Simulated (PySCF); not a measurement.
# C₃H₇ClOSi: core binding energies at several levels of theory, part 2 of 4

PySCF 2.14.0. Atoms count from 0.

**5. Core-electron binding energies: PBE0, X2C**

Job settings and geometry (Å):

```
{"job": {"kind": "xps", "xc": "PBE0"}, "charge": 0, "multiplicity": 1}
C     -2.468587     0.136934    -0.439918
C     -1.156637    -0.070679    -0.541590
C     -0.258591    -0.335447     0.625045
O      0.812974     0.586741     0.680898
Si     2.329220     0.324209     0.091384
Cl     2.329417     0.238764    -1.980552
H     -2.971614     0.144939     0.532931
H     -3.091847     0.303469    -1.322186
H     -0.669800    -0.064790    -1.524064
H      0.129520    -1.372740     0.566837
H     -0.823853    -0.254861     1.567394
H      3.159297     1.473660     0.516375
H      2.851937    -0.989193     0.561762
```

Level: delta-SCF UKS PBE0, pcX-2 on the ionised atom, pcseg-1 elsewhere, spin-free X2C.

What it wrote:

```text
ground state, core basis on atom 0 (C), 158 functions
  cycle   1  E = -944.76631246  |g| = 6.24e-01
  cycle   2  E = -944.66419914  |g| = 9.63e-01
  cycle   3  E = -944.84656288  |g| = 1.11e-01
  cycle   4  E = -944.84914311  |g| = 3.34e-02
  cycle   5  E = -944.84942410  |g| = 9.83e-03
  cycle   6  E = -944.84944732  |g| = 3.97e-03
  cycle   7  E = -944.84944952  |g| = 3.09e-04
  E(ground) = -944.84878462 Eh
hole in C 1s of atom 0
  cycle   1  E = -933.62172910  |g| = 1.51e+00
  cycle   2  E = -931.90379676  |g| = 1.93e+00
  cycle   3  E = -933.96879352  |g| = 5.89e-01
  cycle   4  E = -934.14854797  |g| = 2.79e-01
  cycle   5  E = -934.18159908  |g| = 1.19e-01
  cycle   6  E = -934.18818203  |g| = 2.16e-02
  cycle   7  E = -934.18840348  |g| = 1.04e-02
  cycle   8  E = -934.18845948  |g| = 4.84e-03
  cycle   9  E = -934.18848127  |g| = 2.01e-03
  cycle  10  E = -934.18849311  |g| = 1.20e-03
  cycle  11  E = -934.18849613  |g| = 5.36e-04
  cycle  12  E = -934.18849696  |g| = 1.32e-04
  E(ion) = -934.18783002 Eh   <S^2> = 0.7795   hole on atom = 1.000   binding energy = 290.099 eV
ground state, core basis on atom 1 (C), 158 functions
  cycle   1  E = -944.85075844  |g| = 5.97e-02
  cycle   2  E = -944.85060908  |g| = 3.04e-02
  cycle   3  E = -944.85058407  |g| = 3.18e-02
  cycle   4  E = -944.85084377  |g| = 1.24e-03
  cycle   5  E = -944.85084390  |g| = 3.13e-04
  E(ground) = -944.84995212 Eh
hole in C 1s of atom 1
  cycle   1  E = -933.61701922  |g| = 1.52e+00
  cycle   2  E = -932.72459544  |g| = 1.85e+00
  cycle   3  E = -934.10981298  |g| = 3.58e-01
  cycle   4  E = -934.17053416  |g| = 1.44e-01
  cycle   5  E = -934.17858518  |g| = 7.34e-02
  cycle   6  E = -934.18104634  |g| = 1.97e-02
  cycle   7  E = -934.18143127  |g| = 9.74e-03
  cycle   8  E = -934.18167980  |g| = 6.37e-03
  cycle   9  E = -934.18184626  |g| = 4.27e-03
  cycle  10  E = -934.18188832  |g| = 1.36e-03
  cycle  11  E = -934.18189033  |g| = 4.77e-04
  E(ion) = -934.18106246 Eh   <S^2> = 0.7900   hole on atom = 1.000   binding energy = 290.315 eV
ground state, core basis on atom 2 (C), 158 functions
  cycle   1  E = -944.85057847  |g| = 5.98e-02
  cycle   2  E = -944.85056657  |g| = 2.01e-02
  cycle   3  E = -944.85058974  |g| = 1.71e-02
  cycle   4  E = -944.85065348  |g| = 2.89e-03
  cycle   5  E = -944.85065743  |g| = 2.67e-04
  E(ground) = -944.85003889 Eh
hole in C 1s of atom 2
  cycle   1  E = -933.56005846  |g| = 1.51e+00
  cycle   2  E = -932.63216917  |g| = 1.97e+00
  cycle   3  E = -934.04672224  |g| = 3.72e-01
  cycle   4  E = -934.08609997  |g| = 2.36e-01
  cycle   5  E = -934.11151869  |g| = 5.76e-02
  cycle   6  E = -934.11299153  |g| = 8.57e-03
  cycle   7  E = -934.11303672  |g| = 3.03e-03
  cycle   8  E = -934.11304545  |g| = 1.88e-03
  cycle   9  E = -934.11304820  |g| = 1.02e-03
  cycle  10  E = -934.11304919  |g| = 3.62e-04
  E(ion) = -934.11240320 Eh   <S^2> = 0.7647   hole on atom = 1.000   binding energy = 292.186 eV
ground state, core basis on atom 3 (O), 158 functions
  cycle   1  E = -944.88031026  |g| = 9.33e-02
  cycle   2  E = -944.88004551  |g| = 5.27e-02
  cycle   3  E = -944.88016136  |g| = 4.68e-02
  cycle   4  E = -944.88052931  |g| = 3.33e-03
  cycle   5  E = -944.88053077  |g| = 6.54e-04
  cycle   6  E = -944.88053059  |g| = 2.21e-04
  E(ground) = -944.88006784 Eh
hole in O 1s of atom 3
  cycle   1  E = -924.28906346  |g| = 2.24e+00
  cycle   2  E = -923.77101234  |g| = 2.22e+00
  cycle   3  E = -925.04680788  |g| = 4.24e-01
  cycle   4  E = -925.08864755  |g| = 2.50e-01
  cycle   5  E = -925.12171992  |g| = 6.55e-02
  cycle   6  E = -925.12358293  |g| = 2.05e-02
  cycle   7  E = -925.12379326  |g| = 2.20e-03
  cycle   8  E = -925.12379555  |g| = 9.04e-04
  cycle   9  E = -925.12379652  |g| = 3.47e-04
  E(ion) = -925.12328994 Eh   <S^2> = 0.7586   hole on atom = 1.000   binding energy = 537.609 eV
ground state, core basis on atom 4 (Si), 169 functions
  cycle   1  E = -944.92285369  |g| = 2.19e-01
  cycle   2  E = -944.92191831  |g| = 1.02e-01
  cycle   3  E = -944.92198610  |g| = 9.78e-02
  cycle   4  E = -944.92374140  |g| = 9.85e-03
  cycle   5  E = -944.92375946  |g| = 1.80e-03
  cycle   6  E = -944.92376092  |g| = 4.91e-04
  E(ground) = -944.92386865 Eh
hole in Si 1s of atom 4
  cycle   1  E = -876.00832442  |g| = 4.38e+00
  cycle   2  E = -875.54648590  |g| = 2.28e+00
  cycle   3  E = -876.40457710  |g| = 1.04e+00
  cycle   4  E = -877.05369419  |g| = 2.08e-01
  cycle   5  E = -877.07219331  |g| = 1.19e-01
  cycle   6  E = -877.07850199  |g| = 5.38e-02
  cycle   7  E = -877.07977293  |g| = 8.76e-03
  cycle   8  E = -877.07980760  |g| = 3.52e-03
  cycle   9  E = -877.07981344  |g| = 1.02e-03
  cycle  10  E = -877.07981418  |g| = 4.36e-04
  E(ion) = -877.07989964 Eh   <S^2> = 0.7518   hole on atom = 1.000   binding energy = 1846.128 eV
hole in Si 2p of atom 4
  cycle   1  E = -940.62291900  |g| = 1.23e+00
  cycle   2  E = -940.46616373  |g| = 1.11e+00
  cycle   3  E = -940.89066503  |g| = 3.12e-01
  cycle   4  E = -940.94509558  |g| = 7.49e-02
  cycle   5  E = -940.94687104  |g| = 4.54e-02
  cycle   6  E = -940.94767274  |g| = 1.08e-02
  cycle   7  E = -940.94772976  |g| = 1.98e-03
  cycle   8  E = -940.94773169  |g| = 1.14e-03
  cycle   9  E = -940.94773245  |g| = 3.98e-04
  E(ion) = -940.94788143 Eh   <S^2> = 0.7527   hole on atom = 1.002   binding energy = 108.192 eV
  2p3/2 = 107.936 eV   2p1/2 = 108.556 eV
ground state, core basis on atom 5 (Cl), 169 functions
  cycle   1  E = -945.03373373  |g| = 3.24e-01
  cycle   2  E = -945.03384234  |g| = 3.69e-02
  cycle   3  E = -945.03378036  |g| = 3.54e-02
  cycle   4  E = -945.03400398  |g| = 9.86e-03
  cycle   5  E = -945.03402161  |g| = 1.74e-03
  cycle   6  E = -945.03402166  |g| = 2.04e-04
  E(ground) = -945.03330146 Eh
hole in Cl 1s of atom 5
  cycle   1  E = -839.94979588  |g| = 5.51e+00
  cycle   2  E = -840.65719343  |g| = 1.97e+00
  cycle   3  E = -841.08422378  |g| = 5.60e-01
  cycle   4  E = -841.15519569  |g| = 3.32e-01
  cycle   5  E = -841.19601734  |g| = 8.85e-02
  cycle   6  E = -841.19893449  |g| = 1.14e-02
  cycle   7  E = -841.19896741  |g| = 8.41e-03
  cycle   8  E = -841.19900287  |g| = 1.49e-03
  cycle   9  E = -841.19900369  |g| = 1.54e-04
  E(ion) = -841.19829638 Eh   <S^2> = 0.7512   hole on atom = 1.000   binding energy = 2825.494 eV
hole in Cl 2p of atom 5
  cycle   1  E = -937.00064614  |g| = 1.66e+00
  cycle   2  E = -937.17691662  |g| = 1.08e+00
  cycle   3  E = -937.44494983  |g| = 2.10e-01
  cycle   4  E = -937.45369792  |g| = 1.58e-01
  cycle   5  E = -937.46313445  |g| = 1.88e-02
  cycle   6  E = -937.46328052  |g| = 6.66e-03
  cycle   7  E = -937.46330222  |g| = 1.72e-03
  cycle   8  E = -937.46330383  |g| = 6.25e-04
  cycle   9  E = -937.46330415  |g| = 1.06e-04
  E(ion) = -937.46268005 Eh   <S^2> = 0.7524   hole on atom = 1.001   binding energy = 206.007 eV
  2p3/2 = 205.369 eV   2p1/2 = 207.014 eV
```

It took 2.2 min on 1 thread of Arm Neoverse N1, shared host; peak memory 0.75 GiB.

Binding energies by hole, beside the orbital energy of the ground state; the difference holds orbital relaxation and, for a density functional, its self-interaction error:

```tsv
hole	stands for	environment	ΔSCF (eV; 2p as the shell's mean)	−ε (eV)	⟨S²⟩
C1s on C0	C0	terminal =CH2 carbon	290.10	278.5	0.780
C1s on C1	C1	alkene CH	290.32	278.7	0.790
C1s on C2	C2	allylic sp3 CH2 bonded to O	292.19	280.3	0.765
O1s on O3	O3	oxygen bonded to C, Si	537.61	523.5	0.759
Si1s on Si4	Si4	silicon bonded to Cl, O, 2 H	1846.13	1808.2	0.752
Si2p on Si4	Si4	silicon bonded to Cl, O, 2 H	108.14	101.0	0.753
Cl1s on Cl5	Cl5	chlorine bonded to Si	2825.49	2777.0	0.751
Cl2p on Cl5	Cl5	chlorine bonded to Si	205.92	197.4	0.752
```

With the spin-orbit splitting: Si4 2p3/2 107.94, 2p1/2 108.56 eV; Cl5 2p3/2 205.37, 2p1/2 207.01 eV. The table gives each 2p level as the mean over the whole 2p shell (two parts 2p3/2, one part 2p1/2), which differs a little from the single hole in the log.

**6. Core holes by ΔSCF: PBE, X2C**

Same as in step 5 but for these lines:

```diff
@@ -1,2 +1,2 @@
-{"job": {"kind": "xps", "xc": "PBE0"}, "charge": 0, "multiplicity": 1}
+{"job": {"kind": "xps", "xc": "PBE"}, "charge": 0, "multiplicity": 1}
 C     -2.468587     0.136934    -0.439918
```

With the program's defaults for keys left out, this is: delta-SCF UKS PBE, pcX-2 on the ionised atom, pcseg-1 elsewhere, spin-free X2C.

What it wrote:

```text
ground state, core basis on atom 0 (C), 158 functions
  cycle   1  E = -944.65470039  |g| = 7.42e-01
  cycle   2  E = -944.19003180  |g| = 1.66e+00
  cycle   3  E = -944.76025267  |g| = 2.48e-01
  cycle   4  E = -944.77371023  |g| = 8.84e-02
  cycle   5  E = -944.77509638  |g| = 5.24e-02
  cycle   6  E = -944.77580271  |g| = 1.39e-02
  cycle   7  E = -944.77585650  |g| = 2.08e-03
  cycle   8  E = -944.77585573  |g| = 5.58e-04
  cycle   9  E = -944.77585608  |g| = 1.68e-04
  E(ground) = -944.77496280 Eh
hole in C 1s of atom 0
  cycle   1  E = -933.56182364  |g| = 1.52e+00
  cycle   2  E = -931.22143516  |g| = 2.30e+00
  cycle   3  E = -933.85346620  |g| = 6.52e-01
  cycle   4  E = -934.00529959  |g| = 5.04e-01
  cycle   5  E = -934.11250251  |g| = 1.81e-01
  cycle   6  E = -934.12794206  |g| = 4.39e-02
  cycle   7  E = -934.12885285  |g| = 1.89e-02
  cycle   8  E = -934.12898108  |g| = 8.61e-03
  cycle   9  E = -934.12901501  |g| = 2.16e-03
  cycle  10  E = -934.12901941  |g| = 8.13e-04
  cycle  11  E = -934.12901865  |g| = 2.68e-04
  E(ion) = -934.12811815 Eh   <S^2> = 0.7696   hole on atom = 1.000   binding energy = 289.715 eV
ground state, core basis on atom 1 (C), 158 functions
  cycle   1  E = -944.77684642  |g| = 7.45e-02
  cycle   2  E = -944.77612507  |g| = 5.66e-02
  cycle   3  E = -944.77569805  |g| = 6.87e-02
  cycle   4  E = -944.77696888  |g| = 6.44e-03
  cycle   5  E = -944.77698026  |g| = 1.15e-03
  cycle   6  E = -944.77697965  |g| = 3.61e-04
  E(ground) = -944.77576678 Eh
hole in C 1s of atom 1
  cycle   1  E = -933.55671406  |g| = 1.53e+00
  cycle   2  E = -930.74758233  |g| = 2.50e+00
  cycle   3  E = -933.83528896  |g| = 6.45e-01
  cycle   4  E = -933.96686441  |g| = 5.68e-01
  cycle   5  E = -934.10465585  |g| = 1.78e-01
  cycle   6  E = -934.11856919  |g| = 7.24e-02
  cycle   7  E = -934.12125189  |g| = 2.39e-02
  cycle   8  E = -934.12150330  |g| = 9.03e-03
  cycle   9  E = -934.12154050  |g| = 2.44e-03
  cycle  10  E = -934.12154439  |g| = 1.02e-03
  cycle  11  E = -934.12154751  |g| = 4.31e-04
  E(ion) = -934.12041821 Eh   <S^2> = 0.7741   hole on atom = 1.000   binding energy = 289.947 eV
ground state, core basis on atom 2 (C), 158 functions
  cycle   1  E = -944.77653214  |g| = 7.39e-02
  cycle   2  E = -944.77641762  |g| = 3.07e-02
  cycle   3  E = -944.77634759  |g| = 3.51e-02
  cycle   4  E = -944.77660241  |g| = 9.02e-03
  cycle   5  E = -944.77662237  |g| = 8.65e-04
  cycle   6  E = -944.77662438  |g| = 3.39e-04
  E(ground) = -944.77578836 Eh
hole in C 1s of atom 2
  cycle   1  E = -933.50090994  |g| = 1.52e+00
  cycle   2  E = -929.90763653  |g| = 2.87e+00
  cycle   3  E = -933.46352948  |g| = 1.10e+00
  cycle   4  E = -933.92538140  |g| = 5.84e-01
  cycle   5  E = -934.04260144  |g| = 1.66e-01
  cycle   6  E = -934.05248631  |g| = 7.69e-02
  cycle   7  E = -934.05565809  |g| = 3.04e-02
  cycle   8  E = -934.05611172  |g| = 8.43e-03
  cycle   9  E = -934.05615093  |g| = 2.18e-03
  cycle  10  E = -934.05615263  |g| = 3.91e-04
  E(ion) = -934.05526944 Eh   <S^2> = 0.7617   hole on atom = 1.000   binding energy = 291.720 eV
ground state, core basis on atom 3 (O), 158 functions
  cycle   1  E = -944.80534009  |g| = 1.17e-01
  cycle   2  E = -944.80410036  |g| = 9.40e-02
  cycle   3  E = -944.80426960  |g| = 8.96e-02
  cycle   4  E = -944.80565667  |g| = 8.07e-03
  cycle   5  E = -944.80567003  |g| = 2.82e-03
  cycle   6  E = -944.80567146  |g| = 8.83e-04
  cycle   7  E = -944.80567308  |g| = 1.40e-04
  E(ground) = -944.80502903 Eh
hole in O 1s of atom 3
  cycle   1  E = -924.22240327  |g| = 2.26e+00
  cycle   2  E = -922.45518066  |g| = 2.85e+00
  cycle   3  E = -924.73044305  |g| = 7.87e-01
  cycle   4  E = -924.86585742  |g| = 5.74e-01
  cycle   5  E = -925.02963635  |g| = 2.37e-01
  cycle   6  E = -925.05607112  |g| = 8.09e-02
  cycle   7  E = -925.05927482  |g| = 1.22e-02
  cycle   8  E = -925.05932575  |g| = 5.77e-03
  cycle   9  E = -925.05934842  |g| = 8.06e-04
  cycle  10  E = -925.05934871  |g| = 2.34e-04
  E(ion) = -925.05863321 Eh   <S^2> = 0.7570   hole on atom = 1.000   binding energy = 537.327 eV
ground state, core basis on atom 4 (Si), 169 functions
  cycle   1  E = -944.84878338  |g| = 2.77e-01
  cycle   2  E = -944.84606784  |g| = 1.46e-01
  cycle   3  E = -944.84293712  |g| = 1.91e-01
  cycle   4  E = -944.84971639  |g| = 2.66e-02
  cycle   5  E = -944.84985197  |g| = 8.23e-03
  cycle   6  E = -944.84987123  |g| = 2.80e-03
  cycle   7  E = -944.84987164  |g| = 4.71e-04
  E(ground) = -944.84999083 Eh
hole in Si 1s of atom 4
  cycle   1  E = -875.97111570  |g| = 4.42e+00
  cycle   2  E = -872.76782415  |g| = 3.20e+00
  cycle   3  E = -863.00811278  |g| = 3.80e+00
  cycle   4  E = -876.72492087  |g| = 7.60e-01
  cycle   5  E = -876.59307752  |g| = 9.99e-01
  cycle   6  E = -877.01887860  |g| = 2.50e-01
  cycle   7  E = -877.04620199  |g| = 1.11e-01
  cycle   8  E = -877.05279948  |g| = 2.73e-02
  cycle   9  E = -877.05328858  |g| = 1.10e-02
  cycle  10  E = -877.05333743  |g| = 6.10e-03
  cycle  11  E = -877.05335720  |g| = 1.41e-03
  cycle  12  E = -877.05335901  |g| = 2.24e-04
  E(ion) = -877.05344420 Eh   <S^2> = 0.7514   hole on atom = 1.000   binding energy = 1844.838 eV
hole in Si 2p of atom 4
  cycle   1  E = -940.56094151  |g| = 1.23e+00
  cycle   2  E = -938.42781939  |g| = 1.98e+00
  cycle   3  E = -940.56571136  |g| = 7.19e-01
  cycle   4  E = -940.87878133  |g| = 1.27e-01
  cycle   5  E = -940.87341933  |g| = 1.96e-01
  cycle   6  E = -940.88847422  |g| = 5.95e-02
  cycle   7  E = -940.89003362  |g| = 1.20e-02
  cycle   8  E = -940.89008213  |g| = 7.65e-03
  cycle   9  E = -940.89011398  |g| = 1.65e-03
  cycle  10  E = -940.89011521  |g| = 2.95e-04
  E(ion) = -940.89028349 Eh   <S^2> = 0.7518   hole on atom = 1.002   binding energy = 107.749 eV
  2p3/2 = 107.481 eV   2p1/2 = 108.110 eV
ground state, core basis on atom 5 (Cl), 169 functions
  cycle   1  E = -944.96121156  |g| = 4.13e-01
  cycle   2  E = -944.96105526  |g| = 6.42e-02
  cycle   3  E = -944.96005354  |g| = 8.94e-02
  cycle   4  E = -944.96162361  |g| = 2.49e-02
  cycle   5  E = -944.96173970  |g| = 6.08e-03
  cycle   6  E = -944.96174799  |g| = 1.94e-03
  cycle   7  E = -944.96175002  |g| = 4.65e-04
  E(ground) = -944.96080364 Eh
hole in Cl 1s of atom 5
  cycle   1  E = -839.92259802  |g| = 5.56e+00
  cycle   2  E = -838.82527892  |g| = 2.67e+00
  cycle   3  E = -824.99148216  |g| = 3.36e+00
  cycle   4  E = -841.13239396  |g| = 2.83e-01
  cycle   5  E = -840.98402075  |g| = 6.03e-01
  cycle   6  E = -841.17747762  |g| = 9.34e-02
  cycle   7  E = -841.18159659  |g| = 3.12e-02
  cycle   8  E = -841.18193290  |g| = 1.77e-02
  cycle   9  E = -841.18202869  |g| = 1.08e-02
  cycle  10  E = -841.18208009  |g| = 1.34e-03
  cycle  11  E = -841.18208188  |g| = 4.04e-04
  E(ion) = -841.18119292 Eh   <S^2> = 0.7509   hole on atom = 1.000   binding energy = 2823.987 eV
hole in Cl 2p of atom 5
  cycle   1  E = -936.94103965  |g| = 1.67e+00
  cycle   2  E = -935.46920084  |g| = 1.81e+00
  cycle   3  E = -937.03705546  |g| = 7.60e-01
  cycle   4  E = -937.39232256  |g| = 1.52e-01
  cycle   5  E = -937.39724414  |g| = 1.41e-01
  cycle   6  E = -937.40288896  |g| = 9.51e-02
  cycle   7  E = -937.40788732  |g| = 1.09e-02
  cycle   8  E = -937.40792722  |g| = 8.29e-03
  cycle   9  E = -937.40795377  |g| = 1.41e-03
  cycle  10  E = -937.40795436  |g| = 4.90e-04
  E(ion) = -937.40717880 Eh   <S^2> = 0.7514   hole on atom = 1.001   binding energy = 205.545 eV
  2p3/2 = 204.880 eV   2p1/2 = 206.540 eV
```

Wall time 63 s (1 thread of Arm Neoverse N1, shared host); peak memory 0.6 GiB.

Binding energies by hole, beside the orbital energy of the ground state; the difference holds orbital relaxation and, for a density functional, its self-interaction error:

```tsv
hole	stands for	environment	ΔSCF (eV; 2p as the shell's mean)	−ε (eV)	⟨S²⟩
C1s on C0	C0	terminal =CH2 carbon	289.72	269.3	0.770
C1s on C1	C1	alkene CH	289.95	269.4	0.774
C1s on C2	C2	allylic sp3 CH2 bonded to O	291.72	271.0	0.762
O1s on O3	O3	oxygen bonded to C, Si	537.33	511.1	0.757
Si1s on Si4	Si4	silicon bonded to Cl, O, 2 H	1844.84	1785.0	0.751
Si2p on Si4	Si4	silicon bonded to Cl, O, 2 H	107.69	95.4	0.752
Cl1s on Cl5	Cl5	chlorine bonded to Si	2823.99	2748.3	0.751
Cl2p on Cl5	Cl5	chlorine bonded to Si	205.43	190.1	0.751
```

With the spin-orbit splitting: Si4 2p3/2 107.48, 2p1/2 108.11 eV; Cl5 2p3/2 204.88, 2p1/2 206.54 eV. The table gives each 2p level as the mean over the whole 2p shell (two parts 2p3/2, one part 2p1/2), which differs a little from the single hole in the log.

(Continued in part 3 of 4.)
